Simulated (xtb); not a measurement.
# [CrOF4]− (SMILES [O]=[Cr-]([F])([F])([F])[F]) at GFN2-xTB

Aim: the vertical ionisation energy of [CrOF4]− at GFN2-xTB, from 2 runs. 

The calculation is run with xtb 6.7.1.

5 further runs of the same task are left out: 1 that didn't finish, 4 set aside as unsound or not needed.

## Step 1: Starting point

The species is [CrOF4]− (6 atoms), meant as a doublet with charge -1. As SMILES, `[O]=[Cr-]([F])([F])([F])[F]`. The shape comes from GFN2-xTB, which is rough for such elements, and wasn't checked as a minimum.

Bond lengths: Cr1–O2 1.558 Å, Cr1–F3 1.816 Å, Cr1–F4 1.815 Å, Cr1–F5 1.816 Å, Cr1–F6 1.815 Å. Angles: O2–Cr1–F3 109.5°, O2–Cr1–F4 109.5°, O2–Cr1–F5 109.5°, O2–Cr1–F6 109.5°, F3–Cr1–F4 83.6°, F3–Cr1–F5 141.1°, F3–Cr1–F6 83.6°, F4–Cr1–F5 83.6°, F4–Cr1–F6 140.9°, F5–Cr1–F6 83.6°.

## Step 2: Energy and forces at GFN2-xTB

File struc.tmol:

```
$coord
      0.000510226054     -0.000359047964      0.272725274306  cr
      0.006425068824     -0.012717856819      3.217296521698  o
      3.233056837577      0.024509747836     -0.876662846475  f
     -0.023243631333      3.237100851484     -0.861129297731  f
     -3.236647317214     -0.019879918831     -0.864341832143  f
      0.019917713354     -3.228634878446     -0.887887819655  f
$end
```

Launch:

```sh
$ xtb --grad -c -1 -u 1 --json -- struc.tmol | tee struc.out
```

The log of the run:

```text
* xtb version 6.7.1
[...]
          :  # basis functions                  30          :
[...]
          :  # electrons                        41          :
[...]
          :  Hamiltonian                  GFN2-xTB          :
[...]
          :  net charge                         -1          :
          :  unpaired electrons                  1          :
[...]
   *** convergence criteria satisfied after 19 iterations ***
[...]
         ::                     SUMMARY                     ::
         :::::::::::::::::::::::::::::::::::::::::::::::::::::
         :: total energy             -25.519778902325 Eh    ::
         :: gradient norm              0.000331051279 Eh/a0 ::
         :: HOMO-LUMO gap              2.043746842794 eV    ::
         ::.................................................::
         :: SCC energy               -25.554927788914 Eh    ::
         :: -> isotropic ES            0.228428648115 Eh    ::
         :: -> anisotropic ES         -0.004425409982 Eh    ::
         :: -> anisotropic XC         -0.001658909152 Eh    ::
         :: -> dispersion             -0.003708123459 Eh    ::
         :: repulsion energy           0.035148886589 Eh    ::
         :: add. restraining           0.000000000000 Eh    ::
         :: total charge              -1.000000000000 e     ::
         :::::::::::::::::::::::::::::::::::::::::::::::::::::
[...]
        21        1.0000           -0.2157430              -5.8707 (HOMO)
        22                         -0.1406367              -3.8269 (LUMO)
[...]
     #   Z          covCN         q      C6AA      α(0)
     1  24 cr       3.425     0.749   245.524    35.733
     2   8 o        0.742    -0.375    21.232     6.175
     3   9 f        0.671    -0.344    12.850     4.232
     4   9 f        0.671    -0.343    12.847     4.231
     5   9 f        0.671    -0.344    12.851     4.232
     6   9 f        0.671    -0.343    12.847     4.231
[...]
     #   Z sym  total        # sym  WBO       # sym  WBO       # sym  WBO
 ---------------------------------------------------------------------------
     1  24 cr   6.222 --     2 o    2.250     4 f    0.993     6 f    0.993
                             3 f    0.993     5 f    0.993
     2   8 o    2.484 --     1 cr   2.250
     3   9 f    1.142 --     1 cr   0.993
     4   9 f    1.143 --     1 cr   0.993
     5   9 f    1.142 --     1 cr   0.993
     6   9 f    1.143 --     1 cr   0.993
 ---------------------------------------------------------------------------
[...]
molecular dipole:
                 x           y           z       tot (Debye)
 q only:        0.000       0.000       0.197
   full:       -0.000       0.002      -0.147       0.375
molecular quadrupole (traceless):
[...]
          | TOTAL ENERGY              -25.519778902325 Eh   |
          | GRADIENT NORM               0.000331051279 Eh/α |
          | HOMO-LUMO GAP               2.043746842794 eV   |
           -------------------------------------------------
[...]
```

Standard error:

```text
normal termination of xtb
```

Run time: 0.038 s. Hardware: 1 thread of AMD EPYC 9R14 (Zen 4), shared host.

## Step 3: Singlet neutral CrOF4

File coord:

```
$coord
      0.000510226054     -0.000359047964      0.272725274306  cr
      0.006425068824     -0.012717856819      3.217296521698  o
      3.233056837577      0.024509747836     -0.876662846475  f
     -0.023243631333      3.237100851484     -0.861129297731  f
     -3.236647317214     -0.019879918831     -0.864341832143  f
      0.019917713354     -3.228634878446     -0.887887819655  f
$end
```

Launch:

```sh
$ xtb coord --grad --json --gfn 2 | tee run.log
```

The log of the run, shortened:

```text
* xtb version 6.7.1
[...]
          :  # basis functions                  30          :
[...]
          :  # electrons                        40          :
[...]
          :  Hamiltonian                  GFN2-xTB          :
[...]
          :  net charge                          0          :
          :  unpaired electrons                  0          :
[...]
   *** convergence criteria satisfied after 16 iterations ***
[...]
         ::                     SUMMARY                     ::
         :::::::::::::::::::::::::::::::::::::::::::::::::::::
         :: total energy             -25.167259765446 Eh    ::
         :: gradient norm              0.075983761382 Eh/a0 ::
         :: HOMO-LUMO gap              2.040064754260 eV    ::
         ::.................................................::
         :: SCC energy               -25.202408652034 Eh    ::
         :: -> isotropic ES            0.102841276470 Eh    ::
         :: -> anisotropic ES         -0.000876361634 Eh    ::
         :: -> anisotropic XC         -0.000962917472 Eh    ::
         :: -> dispersion             -0.003255213522 Eh    ::
         :: repulsion energy           0.035148886589 Eh    ::
         :: add. restraining           0.000000000000 Eh    ::
         :: total charge               0.000000000000 e     ::
         :::::::::::::::::::::::::::::::::::::::::::::::::::::
[...]
        20        2.0000           -0.5623285             -15.3017 (HOMO)
        21                         -0.4873575             -13.2617 (LUMO)
[...]
molecular dipole:
                 x           y           z       tot (Debye)
 q only:        0.000       0.000       0.210
   full:       -0.000       0.003      -0.085       0.216
molecular quadrupole (traceless):
[...]
          | TOTAL ENERGY              -25.167259765446 Eh   |
          | GRADIENT NORM               0.075983761382 Eh/α |
          | HOMO-LUMO GAP               2.040064754260 eV   |
           -------------------------------------------------
[...]
```

Standard error:

```text
normal termination of xtb
```

Wall time 0.038 s (1 thread of AMD EPYC 9R14 (Zen 4), shared host).

## Step 4: What came out

At GFN2-xTB:

```
                                             quantity         value
                       doublet [CrOF4]−: total energy  -25.51978 Eh
        doublet [CrOF4]−: HOMO energy (partly filled)      -5.87 eV
                        doublet [CrOF4]−: LUMO energy      -3.83 eV
                  doublet [CrOF4]−: dispersion energy  -9.74 kJ/mol
           doublet [CrOF4]−: largest force on an atom    0.011 eV/Å
     doublet [CrOF4]−: mean polarisability (D4 model)    58.8 bohr³
                  singlet neutral CrOF4: total energy  -25.16726 Eh
                 singlet neutral CrOF4: dipole moment        0.22 D
                   singlet neutral CrOF4: HOMO energy     -15.30 eV
                   singlet neutral CrOF4: LUMO energy     -13.26 eV
                 singlet neutral CrOF4: HOMO–LUMO gap       2.04 eV
             singlet neutral CrOF4: dispersion energy  -8.55 kJ/mol
      singlet neutral CrOF4: largest force on an atom    2.594 eV/Å
singlet neutral CrOF4: mean polarisability (D4 model)    56.8 bohr³
  vertical detachment energy (to the singlet neutral)      9.593 eV
```

What this shows: The vertical ionisation energy comes to 9.59 eV (926 kJ/mol). Only the singlet of the ionised species was computed; a triplet could lie lower. xTB total energies overstate such differences by several eV unless an empirical shift is taken off; none is applied here. Mulliken charges (singlet neutral CrOF4) run from -0.17 on O2 to +0.79 on Cr1.
